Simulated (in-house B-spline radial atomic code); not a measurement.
# Db⁸³⁺: excited configurations in jj coupling

Aim: the energies of several excited configurations of Db⁸³⁺ above a reference configuration, each from its own self-consistent run.

Method: Dirac-Hartree-Fock, average of configuration, Fermi nucleus, basis-set limit. Code: in-house B-spline radial atomic code version 1.

### Step 1. The atom as given

| Quantity | Value |
| --- | --- |
| element | dubnium (Z = 105) |
| charge | +83 |
| electrons | 22 |
| configuration | 1s2 2s2 2p6 3s2 3p6 3d-4 |
| Hamiltonian | Dirac-Coulomb |
| nucleus | Fermi, rms radius 5.960 fm |

In configurations, a minus sign after the shell means j = l − 1/2 and a plus sign j = l + 1/2; the count of electrons follows.

The run's settings:

```ini
Z = 105
electrons = 22.0
configuration = 1s2 2s2 2p6 3s2 3p6 3d-4
hamiltonian = dirac
method = hf
spin_polarised = False
nucleus = fermi
rms_radius = 5.959947587995139
mass_number = 268
atomic_mass = 268.125669
speed_of_light = 137.035999084
```

The reference is known from an earlier run: -31267.663228 hartree in all. Up to eight levels, counted from the top:

```csv
orbital,occupation,energy (eV),<r> (bohr)
1s1/2,2,-169325.6,0.01106
2s1/2,2,-39225.9,0.04522
2p1/2,2,-38291.5,0.03580
2p3/2,4,-30599.5,0.04767
3s1/2,2,-14949.7,0.1151
3p1/2,2,-14583.1,0.1067
3p3/2,4,-12525.6,0.1257
3d3/2,4,-12056.5,0.1066
```

### Step 2. 1s2 2s2 2p6 3s2 3p6 3d-1 3d+2 6p+1

Settings: those of step 1 with these lines changed.

```diff
@@ -2,3 +2,3 @@
 electrons = 22.0
-configuration = 1s2 2s2 2p6 3s2 3p6 3d-4
+configuration = 1s2 2s2 2p6 3s2 3p6 3d-1 3d+2 6p+1
 hamiltonian = dirac
```

Main fields of the result record, rounded:

```text
{
  "status": "converged",
  "iterations": 7,
  "energy [hartree]": {"total": -30902.2991609, "kinetic": 43682.2784201, "nuclear": -77276.6318521, "coulomb": 2996.01931917, "exact_exchange": -303.965048139},
  "breit [hartree]": {"gaunt": 58.15, "retardation": -5.438729, "frequency_dependence": -1.814359},
  "qed [hartree]": {"self_energy": 61.2245, "uehling": -19.27041, "wichmann_kroll": 1.166995},
  "recoil [hartree]": 0.03846865,
  "total_with_corrections [hartree]": -30808.2426914,
  "orbitals [hartree, bohr; first row names the columns]": [
    ["name", "occ", "eps", "<r>"],
    ["1s1/2", 2.0, -6231.9256, 0.011057],
    ["2s1/2", 2.0, -1450.2465, 0.045192],
    ["2p1/2", 2.0, -1415.4044, 0.035747],
    ["2p3/2", 4.0, -1133.6431, 0.047638],
    ["3s1/2", 2.0, -555.11124, 0.11475],
    ["3p1/2", 2.0, -540.37562, 0.10639],
    ["3p3/2", 4.0, -466.18606, 0.12502],
    ["3d3/2", 1.0, -449.07798, 0.10604],
    ["3d5/2", 2.0, -434.74351, 0.11134],
    ["6p3/2", 1.0, -106.23633, 0.58038]
  ],
  "sum_r [bohr^k]": {"-1": 736.4277, "1": 2.226015, "2": 0.5694723},
  "energy_minus_base [hartree]": 365.364067,
  "energy_minus_base_with_corrections [hartree]": 364.248604
}
```

Wall time 0.43 s (1 thread, shared host).

energy_minus_base is the energy less that of the reference run.

### Step 3. Run with 1s2 2s2 2p6 3s2 3p6 3d-2 3d+1 5s1

Settings: those of step 2 with these lines changed.

```diff
@@ -2,3 +2,3 @@
 electrons = 22.0
-configuration = 1s2 2s2 2p6 3s2 3p6 3d-1 3d+2 6p+1
+configuration = 1s2 2s2 2p6 3s2 3p6 3d-2 3d+1 5s1
 hamiltonian = dirac
```

Results of the run:

```text
{
  "status": "converged",
  "iterations": 7,
  "energy [hartree]": {"total": -30982.1386987, "kinetic": 43838.8180459, "nuclear": -77543.7555038, "coulomb": 3028.54709782, "exact_exchange": -305.74833871},
  "breit [hartree]": {"gaunt": 58.48595, "retardation": -5.447224, "frequency_dependence": -1.789773},
  "qed [hartree]": {"self_energy": 61.35913, "uehling": -19.33061, "wichmann_kroll": 1.170305},
  "recoil [hartree]": 0.03860497,
  "total_with_corrections [hartree]": -30887.6523086,
  "orbitals [hartree, bohr; first row names the columns]": [
    ["name", "occ", "eps", "<r>"],
    ["1s1/2", 2.0, -6229.9177, 0.011057],
    ["2s1/2", 2.0, -1448.5958, 0.045197],
    ["2p1/2", 2.0, -1413.9163, 0.035765],
    ["2p3/2", 4.0, -1131.7551, 0.047641],
    ["3s1/2", 2.0, -553.93334, 0.11478],
    ["3p1/2", 2.0, -539.69113, 0.10641],
    ["3p3/2", 4.0, -464.77661, 0.12512],
    ["3d3/2", 2.0, -447.91506, 0.1061],
    ["3d5/2", 1.0, -433.44036, 0.11142],
    ["5s1/2", 1.0, -171.83393, 0.36578]
  ],
  "sum_r [bohr^k]": {"-1": 738.9734, "1": 2.006867, "2": 0.3404981},
  "energy_minus_base [hartree]": 285.524529,
  "energy_minus_base_with_corrections [hartree]": 284.838987
}
```

Wall time 0.39 s (1 thread, shared host).

### Step 4. Configuration 1s2 2s2 2p6 3s2 3p-1 3p+4 3d+4 5g-1

Settings: those of step 3 with these lines changed.

```diff
@@ -2,3 +2,3 @@
 electrons = 22.0
-configuration = 1s2 2s2 2p6 3s2 3p6 3d-2 3d+1 5s1
+configuration = 1s2 2s2 2p6 3s2 3p-1 3p+4 3d+4 5g-1
 hamiltonian = dirac
```

Results of the run:

```text
{
  "status": "converged",
  "iterations": 7,
  "energy [hartree]": {"total": -30819.5472604, "kinetic": 43293.4421137, "nuclear": -76807.4425421, "coulomb": 2996.9816275, "exact_exchange": -302.528459553},
  "breit [hartree]": {"gaunt": 56.81146, "retardation": -5.357936, "frequency_dependence": -1.863634},
  "qed [hartree]": {"self_energy": 61.01699, "uehling": -19.18326, "wichmann_kroll": 1.160544},
  "recoil [hartree]": 0.03906264,
  "total_with_corrections [hartree]": -30726.92403,
  "orbitals [hartree, bohr; first row names the columns]": [
    ["name", "occ", "eps", "<r>"],
    ["1s1/2", 2.0, -6234.9206, 0.011055],
    ["2s1/2", 2.0, -1450.4968, 0.045162],
    ["2p1/2", 2.0, -1415.1988, 0.03574],
    ["2p3/2", 4.0, -1134.1466, 0.047619],
    ["3s1/2", 2.0, -553.79998, 0.11472],
    ["3p1/2", 1.0, -539.28996, 0.1063],
    ["3p3/2", 4.0, -465.61066, 0.1249],
    ["3d5/2", 4.0, -433.86289, 0.11125],
    ["5g7/2", 1.0, -142.49141, 0.32146]
  ],
  "sum_r [bohr^k]": {"-1": 731.9577, "1": 1.976203, "2": 0.3060277},
  "energy_minus_base [hartree]": 448.115967,
  "energy_minus_base_with_corrections [hartree]": 445.567265
}
```

Run time: 0.4 s. Hardware: 1 thread, shared host.

### Step 5. Configuration 1s2 2s2 2p6 3s2 3p-1 3p+4 3d-2 3d+3

Settings: those of step 4 with these lines changed.

```diff
@@ -2,3 +2,3 @@
 electrons = 22.0
-configuration = 1s2 2s2 2p6 3s2 3p-1 3p+4 3d+4 5g-1
+configuration = 1s2 2s2 2p6 3s2 3p-1 3p+4 3d-2 3d+3
 hamiltonian = dirac
```

Results of the run:

```text
{
  "status": "converged",
  "iterations": 7,
  "energy [hartree]": {"total": -31133.1734802, "kinetic": 43664.5505804, "nuclear": -77613.5173435, "coulomb": 3119.99131753, "exact_exchange": -304.198034631},
  "breit [hartree]": {"gaunt": 57.61796, "retardation": -5.453609, "frequency_dependence": -1.849573},
  "qed [hartree]": {"self_energy": 60.95463, "uehling": -19.17333, "wichmann_kroll": 1.159964},
  "recoil [hartree]": 0.03893165,
  "total_with_corrections [hartree]": -31039.8784986,
  "orbitals [hartree, bohr; first row names the columns]": [
    ["name", "occ", "eps", "<r>"],
    ["1s1/2", 2.0, -6227.1321, 0.011055],
    ["2s1/2", 2.0, -1443.3315, 0.045192],
    ["2p1/2", 2.0, -1408.2646, 0.035785],
    ["2p3/2", 4.0, -1126.7765, 0.047658],
    ["3s1/2", 2.0, -549.48442, 0.11509],
    ["3p1/2", 1.0, -535.66516, 0.10664],
    ["3p3/2", 4.0, -461.34635, 0.12548],
    ["3d3/2", 2.0, -442.74535, 0.10654],
    ["3d5/2", 3.0, -429.10251, 0.11188]
  ],
  "sum_r [bohr^k]": {"-1": 739.6344, "1": 1.762141, "2": 0.2066612},
  "energy_minus_base [hartree]": 134.489748,
  "energy_minus_base_with_corrections [hartree]": 132.612797
}
```

Run time: 0.36 s. Hardware: 1 thread, shared host.

### Step 6. 1s2 2s2 2p6 3s2 3p6 3d-3 7s1

Settings: those of step 5 with these lines changed.

```diff
@@ -2,3 +2,3 @@
 electrons = 22.0
-configuration = 1s2 2s2 2p6 3s2 3p-1 3p+4 3d-2 3d+3
+configuration = 1s2 2s2 2p6 3s2 3p6 3d-3 7s1
 hamiltonian = dirac
```

Results of the run:

```text
{
  "status": "converged",
  "iterations": 7,
  "energy [hartree]": {"total": -30907.5629433, "kinetic": 43759.276245, "nuclear": -77361.4889923, "coulomb": 3005.77794737, "exact_exchange": -311.128143398},
  "breit [hartree]": {"gaunt": 58.69538, "retardation": -5.431538, "frequency_dependence": -1.781561},
  "qed [hartree]": {"self_energy": 61.20578, "uehling": -19.28918, "wichmann_kroll": 1.168011},
  "recoil [hartree]": 0.03843447,
  "total_with_corrections [hartree]": -30812.957612,
  "orbitals [hartree, bohr; first row names the columns]": [
    ["name", "occ", "eps", "<r>"],
    ["1s1/2", 2.0, -6231.2618, 0.011057],
    ["2s1/2", 2.0, -1449.8435, 0.0452],
    ["2p1/2", 2.0, -1415.4694, 0.035777],
    ["2p3/2", 4.0, -1132.8221, 0.047634],
    ["3s1/2", 2.0, -555.26501, 0.11479],
    ["3p1/2", 2.0, -541.62965, 0.10638],
    ["3p3/2", 4.0, -465.91675, 0.12514],
    ["3d3/2", 3.0, -449.38365, 0.10609],
    ["7s1/2", 1.0, -82.867741, 0.75911]
  ],
  "sum_r [bohr^k]": {"-1": 737.2364, "1": 2.394883, "2": 0.8328866},
  "energy_minus_base [hartree]": 360.100285,
  "energy_minus_base_with_corrections [hartree]": 359.533683
}
```

Wall time 0.34 s (1 thread, shared host).

### Step 7. Run with 1s2 2s2 2p6 3s2 3p6 3d-1 3d+3

Settings: those of step 6 with these lines changed.

```diff
@@ -2,3 +2,3 @@
 electrons = 22.0
-configuration = 1s2 2s2 2p6 3s2 3p6 3d-3 7s1
+configuration = 1s2 2s2 2p6 3s2 3p6 3d-1 3d+3
 hamiltonian = dirac
```

Results of the run:

```text
{
  "status": "converged",
  "iterations": 7,
  "energy [hartree]": {"total": -31225.2084389, "kinetic": 43997.9261493, "nuclear": -78045.3524307, "coulomb": 3134.16818066, "exact_exchange": -311.950338148},
  "breit [hartree]": {"gaunt": 58.53394, "retardation": -5.514872, "frequency_dependence": -1.810535},
  "qed [hartree]": {"self_energy": 61.20802, "uehling": -19.26264, "wichmann_kroll": 1.166505},
  "recoil [hartree]": 0.03847134,
  "total_with_corrections [hartree]": -31130.8495466,
  "orbitals [hartree, bohr; first row names the columns]": [
    ["name", "occ", "eps", "<r>"],
    ["1s1/2", 2.0, -6224.4758, 0.011057],
    ["2s1/2", 2.0, -1442.9766, 0.04521],
    ["2p1/2", 2.0, -1407.9527, 0.035756],
    ["2p3/2", 4.0, -1126.5429, 0.047678],
    ["3s1/2", 2.0, -549.89798, 0.11507],
    ["3p1/2", 2.0, -534.78132, 0.10673],
    ["3p3/2", 4.0, -461.40394, 0.12547],
    ["3d3/2", 1.0, -443.34342, 0.10652],
    ["3d5/2", 3.0, -429.23028, 0.11185]
  ],
  "sum_r [bohr^k]": {"-1": 743.7487, "1": 1.762317, "2": 0.2068539},
  "energy_minus_base [hartree]": 42.454789,
  "energy_minus_base_with_corrections [hartree]": 41.6417487
}
```

Wall time 0.35 s (1 thread, shared host).

### Step 8. Configuration 1s2 2s2 2p6 3s2 3p6 3d-3 3d+1

Settings: those of step 7 with these lines changed.

```diff
@@ -2,3 +2,3 @@
 electrons = 22.0
-configuration = 1s2 2s2 2p6 3s2 3p6 3d-1 3d+3
+configuration = 1s2 2s2 2p6 3s2 3p6 3d-3 3d+1
 hamiltonian = dirac
```

Results of the run:

```text
{
  "status": "converged",
  "iterations": 7,
  "energy [hartree]": {"total": -31253.3662047, "kinetic": 44084.7906113, "nuclear": -78174.2716502, "coulomb": 3151.9225069, "exact_exchange": -315.807672573},
  "breit [hartree]": {"gaunt": 59.04459, "retardation": -5.519214, "frequency_dependence": -1.789934},
  "qed [hartree]": {"self_energy": 61.14421, "uehling": -19.26039, "wichmann_kroll": 1.16638},
  "recoil [hartree]": 0.03842982,
  "total_with_corrections [hartree]": -31158.5421362,
  "orbitals [hartree, bohr; first row names the columns]": [
    ["name", "occ", "eps", "<r>"],
    ["1s1/2", 2.0, -6223.2274, 0.011057],
    ["2s1/2", 2.0, -1442.0115, 0.04522],
    ["2p1/2", 2.0, -1407.4426, 0.035788],
    ["2p3/2", 4.0, -1125.1886, 0.047674],
    ["3s1/2", 2.0, -549.56172, 0.11512],
    ["3p1/2", 2.0, -535.54209, 0.10673],
    ["3p3/2", 4.0, -460.6728, 0.12559],
    ["3d3/2", 3.0, -443.16003, 0.10659],
    ["3d5/2", 1.0, -428.75502, 0.11195]
  ],
  "sum_r [bohr^k]": {"-1": 744.9764, "1": 1.752606, "2": 0.2046241},
  "energy_minus_base [hartree]": 14.2970232,
  "energy_minus_base_with_corrections [hartree]": 13.9491591
}
```

Run time: 0.35 s. Hardware: 1 thread, shared host.

### Step 9. All configurations in order

| net move | configuration | energy above the reference (eV) | with Breit, QED, recoil (eV) | largest <r> (bohr) |
| --- | --- | --- | --- | --- |
| 3d3/2 → 3d5/2 | 1s2 2s2 2p6 3s2 3p6 3d-3 3d+1 | 389.04 | 379.58 | 0.126 |
| 3×3d3/2 → 3×3d5/2 | 1s2 2s2 2p6 3s2 3p6 3d-1 3d+3 | 1155.25 | 1133.13 | 0.125 |
| 2×3d3/2, 3p1/2 → 3×3d5/2 | 1s2 2s2 2p6 3s2 3p-1 3p+4 3d-2 3d+3 | 3659.65 | 3608.58 | 0.125 |
| 2×3d3/2 → 3d5/2, 5s | 1s2 2s2 2p6 3s2 3p6 3d-2 3d+1 5s1 | 7769.52 | 7750.86 | 0.366 |
| 3d3/2 → 7s | 1s2 2s2 2p6 3s2 3p6 3d-3 7s1 | 9798.83 | 9783.41 | 0.759 |
| 3×3d3/2 → 2×3d5/2, 6p3/2 | 1s2 2s2 2p6 3s2 3p6 3d-1 3d+2 6p+1 | 9942.06 | 9911.71 | 0.580 |
| 4×3d3/2, 3p1/2 → 4×3d5/2, 5g7/2 | 1s2 2s2 2p6 3s2 3p-1 3p+4 3d+4 5g-1 | 12193.9 | 12124.5 | 0.321 |

The lowest of them is 3d3/2 → 3d5/2 at 389.04 eV and the highest 4×3d3/2, 3p1/2 → 4×3d5/2, 5g7/2 at 12193.9 eV. These are averages over configurations, without correlation, not spectroscopic levels.
